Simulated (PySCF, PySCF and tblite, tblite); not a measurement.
# C8H10: a path driven as ring inversion, and NMR exchange, part 3 of 3

PySCF and tblite. Atoms count from 0. The steps go on from the part before.

## 14. Single-point energy, saddle of leg 2: PBE0/pcseg-1

Job settings and geometry (Å):

```
{"job": {"kind": "sp", "xc": "PBE0", "basis": "pcseg-1", "pop": false}, "charge": 0, "multiplicity": 1}
C      1.392388    -0.773076     0.909508
C      1.567046     0.539144     0.787251
C      1.133993     1.270808    -0.406218
C     -0.123885     1.394797    -0.806605
C     -1.317072     0.959187    -0.003776
C     -1.521712    -0.570849     0.135456
C     -0.499588    -1.437783    -0.544101
C      0.756565    -1.571909    -0.141626
H      1.798604    -1.313173     1.756121
H      2.119736     1.099846     1.531302
H      1.933958     1.708091    -0.993022
H     -0.335589     1.915469    -1.730806
H     -1.214987     1.385581     0.997678
H     -2.210996     1.393357    -0.453047
H     -2.506724    -0.830374    -0.254360
H     -1.514643    -0.823652     1.199101
H     -0.859536    -2.045506    -1.363343
H      1.402442    -2.299959    -0.619512
```

Output:

```text
coarse grid: 14888 points
cycle   1  E = -310.2638096783  dE =  1.173e+00  |g| = 3.670e-01  |ddm| = 4.385e+00
cycle   2  E = -310.2635379105  dE =  2.718e-04  |g| = 3.839e-01  |ddm| = 8.321e-01
cycle   3  E = -310.3030755950  dE = -3.954e-02  |g| = 3.749e-02  |ddm| = 4.550e-01
cycle   4  E = -310.3033166101  dE = -2.410e-04  |g| = 1.891e-02  |ddm| = 6.712e-02
cycle   5  E = -310.3033785337  dE = -6.192e-05  |g| = 1.149e-02  |ddm| = 3.052e-02
cycle   6  E = -310.3034138740  dE = -3.534e-05  |g| = 1.073e-03  |ddm| = 1.221e-02
cycle   7  E = -310.3034141454  dE = -2.714e-07  |g| = 2.243e-04  |ddm| = 1.180e-03
final grid: 143384 points
cycle   8  E = -310.3547115465  dE = -4.209e-05  |g| = 7.940e-03  |ddm| = 3.560e-02
cycle   9  E = -310.3547080616  dE =  3.485e-06  |g| = 8.895e-03  |ddm| = 1.743e-02
cycle  10  E = -310.3547292671  dE = -2.121e-05  |g| = 6.751e-04  |ddm| = 9.763e-03
cycle  11  E = -310.3547293467  dE = -7.954e-08  |g| = 3.715e-04  |ddm| = 1.144e-03
cycle  12  E = -310.3547293835  dE = -3.685e-08  |g| = 6.093e-05  |ddm| = 4.268e-04
cycle  13  E = -310.3547293844  dE = -8.374e-10  |g| = 2.190e-05  |ddm| = 8.162e-05
converged SCF energy = -310.3547293844
```

Run time: 8.8 s. Hardware: 1 thread of Intel Xeon Platinum 8488C, shared host; peak memory 0.61 GiB.

In short: HOMO -6.77 eV, LUMO -0.40 eV; dipole 0.30 D.

Single-point energy, saddle of leg 1: PBE0/pcseg-1:

Job settings and geometry (Å):

```
{"job": {"kind": "sp", "xc": "PBE0", "basis": "pcseg-1", "pop": false}, "charge": 0, "multiplicity": 1}
C      1.612478    -0.910498     0.117325
C      1.829581     0.415288     0.254052
C      0.981466     1.573498     0.374057
C     -0.251599     1.768776    -0.100061
C     -1.054762     0.743649    -0.808344
C     -1.607777    -0.303406     0.203325
C     -0.859838    -1.586139     0.134583
C      0.463920    -1.784346     0.085675
H      2.529830    -1.488903     0.049696
H      2.880011     0.684673     0.322906
H      1.465548     2.410236     0.865975
H     -0.737904     2.716066     0.092450
H     -1.887974     1.216039    -1.329005
H     -0.437784     0.222576    -1.541154
H     -2.661479    -0.497482    -0.005899
H     -1.545404     0.115125     1.209651
H     -1.481833    -2.470277     0.065824
H      0.763520    -2.824875     0.008945
```

Output:

```text
coarse grid: 14888 points
cycle   1  E = -310.2771962340  dE =  1.176e+00  |g| = 3.433e-01  |ddm| = 4.477e+00
cycle   2  E = -310.2792085270  dE = -2.012e-03  |g| = 3.495e-01  |ddm| = 8.284e-01
cycle   3  E = -310.3124862359  dE = -3.328e-02  |g| = 3.355e-02  |ddm| = 4.288e-01
cycle   4  E = -310.3127095368  dE = -2.233e-04  |g| = 1.410e-02  |ddm| = 6.049e-02
cycle   5  E = -310.3127407203  dE = -3.118e-05  |g| = 8.766e-03  |ddm| = 2.371e-02
cycle   6  E = -310.3127612239  dE = -2.050e-05  |g| = 1.471e-03  |ddm| = 1.025e-02
cycle   7  E = -310.3127618146  dE = -5.907e-07  |g| = 2.993e-04  |ddm| = 1.894e-03
final grid: 143384 points
cycle   8  E = -310.3633302502  dE = -4.314e-05  |g| = 7.668e-03  |ddm| = 4.193e-02
cycle   9  E = -310.3633279318  dE =  2.318e-06  |g| = 8.378e-03  |ddm| = 1.723e-02
cycle  10  E = -310.3633469082  dE = -1.898e-05  |g| = 5.486e-04  |ddm| = 9.490e-03
cycle  11  E = -310.3633469724  dE = -6.424e-08  |g| = 1.963e-04  |ddm| = 8.645e-04
cycle  12  E = -310.3633469812  dE = -8.838e-09  |g| = 8.037e-05  |ddm| = 2.872e-04
cycle  13  E = -310.3633469828  dE = -1.529e-09  |g| = 2.847e-05  |ddm| = 1.096e-04
cycle  14  E = -310.3633469830  dE = -2.058e-10  |g| = 4.058e-06  |ddm| = 3.154e-05
converged SCF energy = -310.3633469830
```

It took 9.7 s on 1 thread of Intel Xeon Platinum 8488C, shared host; peak memory 0.61 GiB.

Key values: HOMO -6.10 eV, LUMO -1.38 eV; dipole 0.72 D.

## 15. Single-point energy, minimum 1: PBE0/pcseg-1

Job settings and geometry (Å):

```
{"job": {"kind": "sp", "xc": "PBE0", "basis": "pcseg-1", "pop": false}, "charge": 0, "multiplicity": 1}
C      1.527311    -0.973157     0.680734
C      1.622375     0.357179     0.768574
C      1.053292     1.395670    -0.080799
C     -0.150246     1.600310    -0.612533
C     -1.443396     0.864059    -0.469449
C     -1.376234    -0.419615     0.358304
C     -0.631523    -1.490307    -0.369535
C      0.665639    -1.728283    -0.211697
H      2.173699    -1.574922     1.310354
H      2.341001     0.754615     1.479211
H      1.790728     2.167697    -0.287046
H     -0.264923     2.500989    -1.207306
H     -2.163538     1.556865    -0.016308
H     -1.823499     0.628282    -1.468548
H     -2.394949    -0.759916     0.560329
H     -0.886247    -0.199921     1.308087
H     -1.212886    -2.097321    -1.050766
H      1.131204    -2.564542    -0.719564
```

Output:

```text
coarse grid: 14888 points
cycle   1  E = -310.2791822802  dE =  1.188e+00  |g| = 3.592e-01  |ddm| = 4.398e+00
cycle   2  E = -310.2791590562  dE =  2.322e-05  |g| = 3.756e-01  |ddm| = 8.358e-01
cycle   3  E = -310.3173996702  dE = -3.824e-02  |g| = 3.394e-02  |ddm| = 4.572e-01
cycle   4  E = -310.3176296993  dE = -2.300e-04  |g| = 1.395e-02  |ddm| = 6.094e-02
cycle   5  E = -310.3176617400  dE = -3.204e-05  |g| = 8.286e-03  |ddm| = 2.107e-02
cycle   6  E = -310.3176792946  dE = -1.755e-05  |g| = 1.177e-03  |ddm| = 9.123e-03
cycle   7  E = -310.3176796446  dE = -3.500e-07  |g| = 3.801e-04  |ddm| = 1.647e-03
final grid: 143384 points
cycle   8  E = -310.3679440667  dE = -5.238e-05  |g| = 7.796e-03  |ddm| = 4.483e-02
cycle   9  E = -310.3679414846  dE =  2.582e-06  |g| = 8.563e-03  |ddm| = 1.735e-02
cycle  10  E = -310.3679614018  dE = -1.992e-05  |g| = 6.460e-04  |ddm| = 9.713e-03
cycle  11  E = -310.3679614787  dE = -7.691e-08  |g| = 3.303e-04  |ddm| = 1.107e-03
cycle  12  E = -310.3679615065  dE = -2.783e-08  |g| = 7.137e-05  |ddm| = 4.074e-04
cycle  13  E = -310.3679615078  dE = -1.323e-09  |g| = 2.326e-05  |ddm| = 1.101e-04
cycle  14  E = -310.3679615080  dE = -1.380e-10  |g| = 3.454e-06  |ddm| = 2.795e-05
converged SCF energy = -310.3679615080
```

Wall time 9.8 s (1 thread of Intel Xeon Platinum 8488C, shared host); peak memory 0.61 GiB.

This run: HOMO -6.33 eV, LUMO -0.86 eV; dipole 0.58 D.

## 16. Second level: PBE0/pcseg-1 + D3(BJ)

Job settings and geometry (Å):

```
{"job": {"smiles": "C1=C\\C=C/CC\\C=C/1", "charge": 0, "mult": 1, "motion": "ring", "what": "8-membered ring", "atoms": [0, 1, 2, 3, 4, 5, 6, 7], "ring": [0, 1, 2, 3, 4, 5, 6, 7], "study": "path", "level": {"kind": "nmr", "xc": "PBE0", "basis": "pcseg-1", "wide": true}, "fields": [250, 360, 400], "first": 5, "seed": 857, "kind": "pathvar"}, "charge": 0, "multiplicity": 1}
C      1.599679    -0.878877    -0.163627
C      1.890662     0.419549    -0.037613
C      1.043408     1.451206     0.533956
C     -0.231384     1.631050     0.207425
C     -0.958293     0.800512    -0.798800
C     -1.703176    -0.353113    -0.126490
C     -0.836432    -1.440067     0.423370
C      0.478198    -1.643797     0.366338
H      2.365475    -1.516502    -0.595253
H      2.868734     0.758454    -0.361232
H      1.530139     2.132198     1.221834
H     -0.801223     2.424638     0.672142
H     -1.683339     1.424387    -1.327472
H     -0.255623     0.389186    -1.525106
H     -2.389157    -0.817274    -0.846319
H     -2.322656     0.043196     0.684393
H     -1.424245    -2.227095     0.885251
H      0.820472    -2.591333     0.775547
```

Output:

```text
stationary points (kcal/mol above the start)
  n  kind          group   xTB      DFT    lowest mode
  0  minimum      C1       0.00     0.00      91.5
  1  saddle       C1       1.24     3.01     -52.6
  2  intermediate C1       0.00    -0.01      91.3
  3  saddle       Cs       5.37     8.07    -152.5
  4  minimum      C1       0.00     0.00      91.0

GFN2-xTB energies: T/K, barrier G, reaction G (kcal/mol), k forward, k back (1/s)
 150.00     5.07     0.00   2.57e+05    2.6e+05
 200.00     5.14     0.00   2.03e+07   2.04e+07
 250.00     5.22     0.00   2.87e+08   2.88e+08
 298.15     5.30     0.00   1.61e+09   1.61e+09
 350.00     5.40     0.00   6.11e+09   6.13e+09
 400.00     5.51     0.00    1.6e+10   1.61e+10
 500.00     5.74     0.00    6.2e+10   6.22e+10

PBE0/pcSseg-1 + D3(BJ), IEF-PCM benzene energies: T/K, barrier G, reaction G (kcal/mol), k forward, k back (1/s)
 150.00     7.86     0.00       21.9       22.1
 200.00     7.93     0.00    1.8e+04   1.81e+04
 250.00     8.01     0.00   1.04e+06   1.04e+06
 298.15     8.10     0.00   1.45e+07   1.45e+07
 350.00     8.20     0.00   1.11e+08   1.11e+08
 400.00     8.30     0.00   4.83e+08   4.85e+08
 500.00     8.53     0.00   3.84e+09   3.85e+09

PBE0/pcseg-1 + D3(BJ) energies: T/K, barrier G, reaction G (kcal/mol), k forward, k back (1/s)
 150.00     7.77     0.00       29.4       29.6
 200.00     7.84     0.00   2.24e+04   2.26e+04
 250.00     7.92     0.00   1.24e+06   1.24e+06
 298.15     8.01     0.00   1.68e+07   1.68e+07
 350.00     8.11     0.00   1.26e+08   1.26e+08
 400.00     8.21     0.00   5.39e+08   5.41e+08
 500.00     8.44     0.00   4.18e+09   4.19e+09
```

It took 2.3 min on 1 thread of Intel Xeon Platinum 8488C, shared host; peak memory 1 GiB. This counts the runs that the step sums up.

Barriers by level (kcal/mol; entropies in cal/(mol K)). Zero-point and thermal terms come from xTB in every row. ΔG‡ leaves symmetry out; the rate counts equivalent paths (a factor of 2) and all 2 saddles; effective ΔG‡, where given, is the barrier that would give that rate by Eyring's equation alone:

```
                                  level   ΔE‡  with zero-point   ΔH‡   ΔS‡  ΔG‡ (298 K)  ΔE of reaction  k at 298 K (1/s)  effective ΔG‡
                               GFN2-xTB  5.37             4.94  4.60  -2.4         5.30            0.00           1.6e+09           4.89
PBE0/pcSseg-1 + D3(BJ), IEF-PCM benzene  8.16             7.74  7.39  -2.4         8.10            0.00           1.4e+07           7.68
                  PBE0/pcseg-1 + D3(BJ)  8.07             7.65  7.31  -2.4         8.01            0.00           1.7e+07           7.60
```

## 17. Outcome

What follows sums up all 3 parts.

| quantity | value |
| --- | --- |
| barrier (PBE0/pcSseg-1 + D3(BJ), IEF-PCM benzene) | ΔE‡ 8.2, ΔG‡(298 K) 8.1 kcal/mol |
| barrier (GFN2-xTB) | ΔE‡ 5.4 kcal/mol |
| rate at 298 K | 1.4e+07 s⁻¹ |
| end of the path | the start, renumbered or mirrored |
| coalescence of ¹H H12 | 173 K at 400 MHz |

In words: The barrier is 8.2 kcal/mol at the DFT level (xTB: 5.4); with thermal terms and the count of paths the DFT value gives a rate of 1.4e+07 s⁻¹ at 298 K. An error of 1.4 kcal/mol changes that rate tenfold. It was not proven that each saddle links the two ends.
